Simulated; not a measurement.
This was printed by a script on the program through its Python package, for a ladder of methods at one geometry of C₂H₄BrNO, SMILES NC(O)=CBr. What did the script look like? Use (for the species named): HSE06, def2-SVP basis, multiplicity 1. The script varies functional: hse06, lc_wpbe, r2scan, cam_b3lyp, hf, pbe0.

| atom | x (Å) | y (Å) | z (Å) |
| --- | --- | --- | --- |
| N | 0.4364 | -0.1221 | -1.1478 |
| C | 0.0162 | -0.2650 | 0.1428 |
| O | 0.4391 | -1.4339 | 0.6634 |
| C | -0.6492 | 0.5665 | 0.8918 |
| Br | -1.4266 | 2.1749 | 0.3291 |
| H | 0.1211 | 0.8711 | -1.4809 |
| H | 1.4197 | -0.1901 | -1.2706 |
| H | 0.6945 | -1.9715 | -0.1084 |
| H | -0.9629 | 0.3238 | 1.9636 |

Output of `python c2h4brno.py`:
```text
[INFO] functional    E (Ha)        dipole (D)   HOMO (eV)  LUMO (eV)
[INFO] hse06        -2781.713215     2.809      -5.600      0.257
[INFO] lc_wpbe      -2781.765169     2.878      -8.630      3.092
[INFO] r2scan       -2782.124916     2.882      -5.026     -0.171
[INFO] cam_b3lyp    -2782.276796     2.794      -7.238      1.838
[INFO] hf           -2779.276282     2.951      -8.774      4.260
[INFO] pbe0         -2781.718753     2.811      -5.998      0.645
```

The script that was run (others could print the same):

The script, `c2h4brno.py`:
```python
# -*- coding: utf-8 -*-
"""C2H4BrNO at several levels of theory."""

from pathlib import Path
import logging
import sys

import dft
from ase import Atoms
import numpy as np

logging.basicConfig(stream=sys.stdout, format="[%(levelname)s] %(message)s")
logger = logging.getLogger("run")
logger.setLevel(logging.INFO)

atoms = Atoms(["N", "C", "O", "C", "Br", "H", "H", "H", "H"], positions=[
    [0.4364, -0.1221, -1.1478],
    [0.0162, -0.265, 0.1428],
    [0.4391, -1.4339, 0.6634],
    [-0.6492, 0.5665, 0.8918],
    [-1.4266, 2.1749, 0.3291],
    [0.1211, 0.8711, -1.4809],
    [1.4197, -0.1901, -1.2706],
    [0.6945, -1.9715, -0.1084],
    [-0.9629, 0.3238, 1.9636],
])
molecule = dft.Crystal.molecule_from_ase(atoms)

setup = molecule.calculation().basis(gaussian="def2-SVP")

logger.info("functional    E (Ha)        dipole (D)   HOMO (eV)  LUMO (eV)")
for name in ["hse06", "lc_wpbe", "r2scan", "cam_b3lyp", "hf", "pbe0"]:
    rep = setup.functional(name).forces().orbitals().run(runs_dir="runs").report
    lines = Path(rep["orbitals_path"]).read_text().splitlines()
    field_of = lambda key: [line.split("=")[1].strip() for line in lines if line.startswith(key)]
    orbitals = [(27.211386 * float(e), s, float(n)) for e, s, n in zip(field_of("Ene="), field_of("Spin="), field_of("Occup="))]
    homo = max(e for e, _, n in orbitals if n > 0.5)
    lumo = min(e for e, _, n in orbitals if n < 0.5)
    dipole = 4.803205 * np.linalg.norm(rep["charge_distribution"]["dipole_moment_e_ang"])
    logger.info(f"{name:10s} {rep['free_energy_ev'] / 27.211386246:14.6f} {dipole:9.3f} {homo:11.3f} {lumo:10.3f}")
```

Reading the output:
- Total energies depend on the basis set; only differences at equal settings carry meaning.
- The geometry is a force-field or estimated start, not a minimum of this method, and the basis set is short of its limit. A lower total doesn't mark the better method: functionals have no common bound, and MP2 and coupled cluster aren't variational.
- Levels such as HOMO and LUMO are orbital energies: with these approximate functionals they aren't the ionisation energy and electron affinity, and their gap isn't the fundamental gap.
- hse06 follows the composition of plane-wave codes, whose totals differ by tens of mHa, up to about 0.1 Ha, from the form usual in Gaussian-basis programs (wpbeh).
- Run time: 31 s on 1 thread of Arm Neoverse V1 (shared host), peak memory 0.35 GiB.
